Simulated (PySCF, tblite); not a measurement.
**C₃H₇BrSi₂: geometry, infrared bands and NMR shifts**

Aim: predict the infrared bands and NMR shifts of C₃H₇BrSi₂ (`BrC1=CC[SiH2][SiH2]1`).

Programs: tblite 0.8.0 and PySCF 2.14.0, with density-fitted response routines of our own. Each step states its level of theory. These are calculated values for one molecule in the gas phase, unless marked as measured. Atoms count from 0, in the outputs and in this text.

## (1) Starting geometry

13 atoms, charge 0, multiplicity 1; geometry from: force field or distance geometry start.

Bonds of the start (Å): Br0–C1 1.88, C1–C2 1.34, C2–C3 1.53, C3–Si4 1.89, Si4–Si5 2.32, Si5–C1 1.86, C2–H6 1.08, C3–H7 1.08, C3–H8 1.10, Si4–H9 1.49, Si4–H10 1.48, Si5–H11 1.48, Si5–H12 1.50.

## (2) Relaxing the molecule with GFN2-xTB

Job settings and geometry (Å):

```
{"job": {"kind": "relax", "xc": "GFN2-xTB", "basis": "xTB"}, "charge": 0, "multiplicity": 1}
Br     3.110100    -1.218000     0.009900
C      1.341300    -0.587500    -0.017700
C      0.293000    -1.392400    -0.226900
C     -1.137600    -0.858100    -0.250500
Si    -1.225000     1.000100     0.094700
Si     1.078600     1.227100     0.297100
H      0.420700    -2.450000    -0.415100
H     -1.583900    -1.074900    -1.211600
H     -1.714500    -1.395200     0.522900
H     -1.783600     1.737400    -1.078100
H     -1.963200     1.299900     1.345600
H      1.671400     2.073300    -0.769500
H      1.488300     1.638800     1.681400
```

On the command line:

```
$ OMP_NUM_THREADS=1 python probes_run.py task.json out
```

One launch serves the whole session: the jobs run in the order shown.

Standard output:

```text
step      E/eV     max force
  0    -475.63771    1.459
  1    -475.71051    0.784
  2    -475.75270    0.524
  3    -475.76694    0.370
  4    -475.77823    0.248
  5    -475.78978    0.287
  6    -475.80296    0.422
  7    -475.81624    0.341
  8    -475.82415    0.196
  9    -475.82817    0.149
 10    -475.83093    0.168
 11    -475.83275    0.122
 12    -475.83364    0.061
 13    -475.83416    0.067
 14    -475.83471    0.086
 15    -475.83530    0.086
 16    -475.83568    0.052
 17    -475.83583    0.031
 18    -475.83590    0.023
 19    -475.83597    0.033
 20    -475.83604    0.028
 21    -475.83608    0.016
 22    -475.83611    0.011
 23    -475.83613    0.010
 24    -475.83614    0.011
 25    -475.83615    0.007
```

Along the way:

```csv
step,energy from step 0 (eV),largest force (eV/Å)
0,0.0000,1.4588
1,-0.0728,0.7840
2,-0.1150,0.5238
3,-0.1292,0.3697
4,-0.1405,0.2479
5,-0.1521,0.2873
6,-0.1652,0.4218
7,-0.1785,0.3408
8,-0.1864,0.1957
9,-0.1905,0.1490
10,-0.1932,0.1677
11,-0.1950,0.1224
12,-0.1959,0.0609
13,-0.1964,0.0671
14,-0.1970,0.0864
15,-0.1976,0.0863
16,-0.1980,0.0516
17,-0.1981,0.0314
18,-0.1982,0.0233
19,-0.1983,0.0328
20,-0.1983,0.0279
21,-0.1984,0.0157
22,-0.1984,0.0108
23,-0.1984,0.0100
24,-0.1984,0.0106
25,-0.1984,0.0073
```

Close pairs (by a distance rule), those that changed most:

```csv
bond,before (Å),after (Å),change (Å)
Br0–C1,1.878,1.923,+0.045
C1–Si5,1.860,1.897,+0.037
Si5–H12,1.501,1.466,-0.035
C3–Si4,1.892,1.923,+0.031
C2–C3,1.527,1.497,-0.031
Si4–H9,1.494,1.466,-0.027
Si5–H11,1.485,1.466,-0.019
Si4–H10,1.483,1.466,-0.017
```

The end geometry stands in the next job.

## (3) Vibrational analysis with GFN2-xTB

Job settings and geometry (Å):

```
{"job": {"kind": "ir", "xc": "GFN2-xTB", "basis": "xTB"}, "charge": 0, "multiplicity": 1}
Br     3.093242    -1.267012    -0.001670
C      1.310094    -0.547383    -0.003033
C      0.277576    -1.351693    -0.225953
C     -1.135805    -0.859980    -0.241588
Si    -1.228096     1.031063     0.094486
Si     1.055381     1.305522     0.313579
H      0.415665    -2.412304    -0.407837
H     -1.576696    -1.119329    -1.207414
H     -1.703206    -1.428660     0.499398
H     -1.890136     1.688479    -1.036733
H     -2.061583     1.269144     1.277157
H      1.805840     2.056157    -0.698229
H      1.633335     1.636481     1.620110
```

Standard output:

```text
mode    cm-1     km/mol
  1      47.8      1.07
  2     169.3      1.28
  3     186.7      0.06
  4     228.0      1.53
  5     285.4      0.62
  6     335.7     31.25
  7     402.3     14.15
  8     434.3      0.03
  9     465.4      8.42
 10     523.6      2.75
 11     547.5     28.37
 12     562.6     88.10
 13     594.5    448.07
 14     657.0    102.47
 15     715.6     70.92
 16     723.5     69.61
 17     785.7    273.43
 18     807.3     82.33
 19     848.9      1.83
 20     857.8    106.32
 21    1042.2      5.03
 22    1108.0      3.89
 23    1227.3      3.25
 24    1284.8      0.95
 25    1454.1      6.45
 26    1637.9      7.06
 27    2208.1      0.36
 28    2225.8    149.59
 29    2228.3    759.68
 30    2233.1    186.17
 31    2939.6     22.43
 32    2966.4     13.96
 33    3020.0     42.81
```

Which atoms move in the most intense modes:

```csv
cm⁻¹,km/mol,atoms
563,88.1,"C2 41 %, Si5 22 %, C1 13 %"
594,448.1,"H10 23 %, H9 23 %, H12 21 %, H11 21 %"
657,102.5,"H12 18 %, H11 18 %, H9 16 %, H10 16 %"
786,273.4,"H9 24 %, H10 24 %, H12 23 %, H11 23 %"
858,106.3,"C1 63 %, C3 10 %"
2226,149.6,"H10 38 %, H9 37 %, H11 11 %, H12 11 %"
2228,759.7,"H9 28 %, H10 26 %, H12 22 %, H11 19 %"
2233,186.2,"H11 40 %, H12 36 %, H10 12 %, H9 10 %"
```

## (4) Shielding tensors: PBE0/pcSseg-1

The job, as its differences from that of step 3:

```diff
@@ -1,2 +1,2 @@
-{"job": {"kind": "ir", "xc": "GFN2-xTB", "basis": "xTB"}, "charge": 0, "multiplicity": 1}
+{"job": {"kind": "nmr", "xc": "PBE0", "basis": "pcSseg-1"}, "charge": 0, "multiplicity": 1}
 Br     3.093242    -1.267012    -0.001670
```

Level: GIAO PBE0/pcSseg-1 NMR shielding, non-relativistic, gas phase.

Standard output:

```text
coarse grid: 53000 points
cycle   1  E = -3270.6243450435  dE = -6.707e-01  |g| = 7.347e-01  |ddm| = 3.528e+00
cycle   2  E = -3270.6192615765  dE =  5.083e-03  |g| = 4.757e-01  |ddm| = 5.935e-01
cycle   3  E = -3270.6432920730  dE = -2.403e-02  |g| = 2.083e-01  |ddm| = 5.540e-01
cycle   4  E = -3270.6545149043  dE = -1.122e-02  |g| = 5.119e-02  |ddm| = 2.644e-01
cycle   5  E = -3270.6550733203  dE = -5.584e-04  |g| = 1.661e-02  |ddm| = 5.263e-02
cycle   6  E = -3270.6551431669  dE = -6.985e-05  |g| = 3.466e-03  |ddm| = 1.840e-02
cycle   7  E = -3270.6551462966  dE = -3.130e-06  |g| = 1.247e-03  |ddm| = 5.141e-03
final grid: 108160 points
cycle   8  E = -3270.6551422182  dE =  2.764e-07  |g| = 1.642e-03  |ddm| = 3.118e-03
cycle   9  E = -3270.6551414012  dE =  8.170e-07  |g| = 2.409e-03  |ddm| = 3.885e-03
cycle  10  E = -3270.6551428796  dE = -1.478e-06  |g| = 3.474e-04  |ddm| = 2.413e-03
cycle  11  E = -3270.6551429093  dE = -2.974e-08  |g| = 2.023e-05  |ddm| = 2.776e-04
cycle  12  E = -3270.6551429095  dE = -1.382e-10  |g| = 8.283e-06  |ddm| = 3.578e-05
converged SCF energy = -3270.6551429095

GIAO shielding tensors (ppm)
atom      isotropic    diamagn.    paramagn.     s11        s22        s33       span
  0 Br    2004.884    3121.349   -1116.465   1384.819   1761.273   2868.561   1483.742
  1 C       42.035     258.264    -216.229    -49.547     67.914    107.737    157.284
  2 C       27.031     252.541    -225.510    -85.879     39.315    127.657    213.536
  3 C      166.999     253.337     -86.338    152.989    154.784    193.225     40.236
  4 Si     424.759     879.977    -455.218    392.118    411.638    470.523     78.405
  5 Si     413.062     879.914    -466.852    377.647    392.747    468.793     91.147
  6 H       24.611      30.801      -6.190     20.991     23.297     29.544      8.553
  7 H       29.501      30.226      -0.725     24.534     27.506     36.464     11.930
  8 H       29.502      30.230      -0.729     24.535     27.506     36.464     11.930
  9 H       27.740      28.702      -0.962     24.237     25.206     33.776      9.539
 10 H       27.740      28.703      -0.963     24.238     25.206     33.777      9.539
 11 H       27.295      28.140      -0.845     23.457     25.816     32.611      9.154
 12 H       27.294      28.140      -0.845     23.458     25.814     32.611      9.153
```

Wall time 33 s (1 thread of Arm Neoverse V2, shared host); peak memory 0.75 GiB.

The references, computed at this level on geometries of the same kind, shield at (ppm): ¹H TMS 31.72, ¹³C TMS 186.9, ²⁹Si TMS 349.2, ⁷⁹Br HBr 2622. Their shielding less the atom's gives the shift. The references are single molecules in the gas phase. Atoms listed in one row are averaged.

```csv
atoms,environment,σ (ppm),δ (ppm),δ scaled to CDCl3
C2,alkene CH,27.0,159.9,154.1
C1,fully substituted alkene carbon,42.0,144.9,124.6
C3,allylic sp3 CH2 bonded to Si,167.0,19.9,17.5
H6,hydrogen on an alkene CH,24.61,7.11,6.80
"H11, H12","hydrogen on a silicon bonded to C, Si, in a 5-membered ring",27.29,4.42,–
"H9, H10","hydrogen on a silicon bonded to C, Si, in a 5-membered ring",27.74,3.98,–
"H7, H8",hydrogen on an allylic sp3 CH2 bonded to Si,29.50,2.22,2.19
Br0,bromine bonded to C,2005,617,–
Si5,"silicon bonded to C, Si, 2 H, in a 5-membered ring",413.1,-63.9,–
Si4,"silicon bonded to C, Si, 2 H, in a 5-membered ring",424.8,-75.6,–
```

The scaled column applies a straight-line fit of computed shieldings to shifts measured in CDCl3, with any fitted terms for Cl, Br or S neighbours (root-mean-square error 0.16 ppm for H, 1.9 ppm for C).

Charges from the same density, by scheme (e):

```csv
atoms,Mulliken,IAO,Hirshfeld,ESP fit
Br0,-0.11,-0.02,-0.05,-0.04
C1,-0.45,-0.33,-0.10,-0.37
C2,-0.02,-0.12,-0.04,0.09
C3,-0.48,-0.53,-0.15,-0.07
Si4,0.33,0.44,0.26,0.20
Si5,0.47,0.45,0.23,0.28
```

Mayer bond orders: Br0–C1 1.02, C1–C2 1.82, C2–C3 1.04, C3–Si4 0.87, Si4–Si5 0.91, Si5–C1 0.80.

Ring of atoms C1, C2, C3, Si4, Si5: NICS(0) -2.9, NICS(1) -3.1, NICS(1)zz -0.3 ppm (means of both faces).

Orbitals, density, ELF and potential are computed afterwards from the orbital file.

Frontier orbitals at PBE0/pcSseg-1, with the share of their density that lies nearest to each atom:

```csv
orbital,energy (eV),lies on
HOMO,-7.13,"Br0 45 %; C1, C2 about 21 % each"
LUMO,-0.55,C2 27 %; C1 21 %; Si5 11 %
```

ELF in a plane through or near 7 of the atoms.

Values, 10 rows by 14 columns:
```
0.00 0.00 0.00 0.00 0.00 0.00 0.00 0.00 0.00 0.00 0.00 0.00 0.00 0.00
0.00 0.00 0.00 0.00 0.00 0.00 0.00 0.00 0.00 0.00 0.00 0.00 0.00 0.00
0.00 0.00 0.00 0.00 0.04 0.10 0.22 0.29 0.18 0.14 0.03 0.00 0.00 0.00
0.00 0.00 0.00 0.05 0.36 0.12 0.73 0.94 0.25 0.37 0.15 0.01 0.00 0.00
0.00 0.00 0.00 0.05 0.25 0.72 0.15 0.84 0.20 0.25 0.03 0.04 0.02 0.00
0.00 0.00 0.00 0.01 0.24 0.88 0.67 0.09 0.42 0.68 0.55 0.86 0.66 0.04
0.00 0.00 0.00 0.02 0.29 0.63 0.86 0.83 0.72 0.61 0.61 0.27 0.59 0.05
0.00 0.00 0.00 0.00 0.04 0.06 0.40 1.00 0.79 0.26 0.88 0.77 0.23 0.01
0.00 0.00 0.00 0.00 0.00 0.00 0.12 0.94 0.34 0.02 0.38 0.19 0.01 0.00
0.00 0.00 0.00 0.00 0.00 0.00 0.00 0.00 0.00 0.00 0.00 0.00 0.00 0.00
```
The map spans 11.3 Å across and 10.1 Å up, centred on the molecule. Atoms in the plane (x, y in Å): Br0 (3.1, -1.4), C1 (1.3, -0.6), C2 (0.2, -1.4), C3 (-1.2, -0.9), Si4 (-1.2, 1.1), Si5 (1.1, 1.3), H6 (0.3, -2.5).

On the surface of density 0.002 e/bohr³ the electrostatic potential runs from -0.70 V near Br0 to 1.17 V near Si5.

## (5) Summary of results

| quantity | value |
| --- | --- |
| strongest single infrared mode (GFN2-xTB) | 2228 cm⁻¹, 760 km/mol |
| zero-point energy (GFN2-xTB) | 51.1 kcal/mol |
| ¹³C shifts against TMS (PBE0/pcSseg-1) | 159.9, 144.9, 19.9 ppm |
| ¹H shifts against TMS (PBE0/pcSseg-1, means over atoms taken as alike) | 7.11, 4.42, 3.98, 2.22 ppm |
| ⁷⁹Br shifts against HBr (PBE0/pcSseg-1) | 617 ppm |
| ²⁹Si shifts against TMS (PBE0/pcSseg-1) | -63.9, -75.6 ppm |
| surface potential, least and greatest | -0.70 V and 1.17 V |

What this shows: Over 25 steps the energy fell by 0.198 eV; of the close pairs, Br0–C1 changed most, 1.878 to 1.923 Å. All 33 modes are real, so the xTB geometry is a minimum. GFN2-xTB is a fitted tight-binding method: band positions and strengths are rough. Its intensities can rank the bands wrongly. C1 stands next to heavy halogen, whose spin-orbit shielding this run leaves out, so the computed shift lies too far downfield, most of all for carbon beside Br or I. The most deshielded hydrogen is H6 (hydrogen on an alkene CH), at 7.11 ppm: attached to an sp2 carbon and in the plane of the double bond. At PBE0/pcSseg-1: The largest span, 1484 ppm, is at Br0, where the paramagnetic term is -1116 ppm. At PBE0/pcSseg-1, counted by nearest atom on the grid, the HOMO lies on Br0 45 %; C1, C2 about 21 % each, the LUMO on C2 27 %; C1 21 %. Spin-orbit coupling is left out, which matters for shieldings and couplings at and beside the heavy atoms.
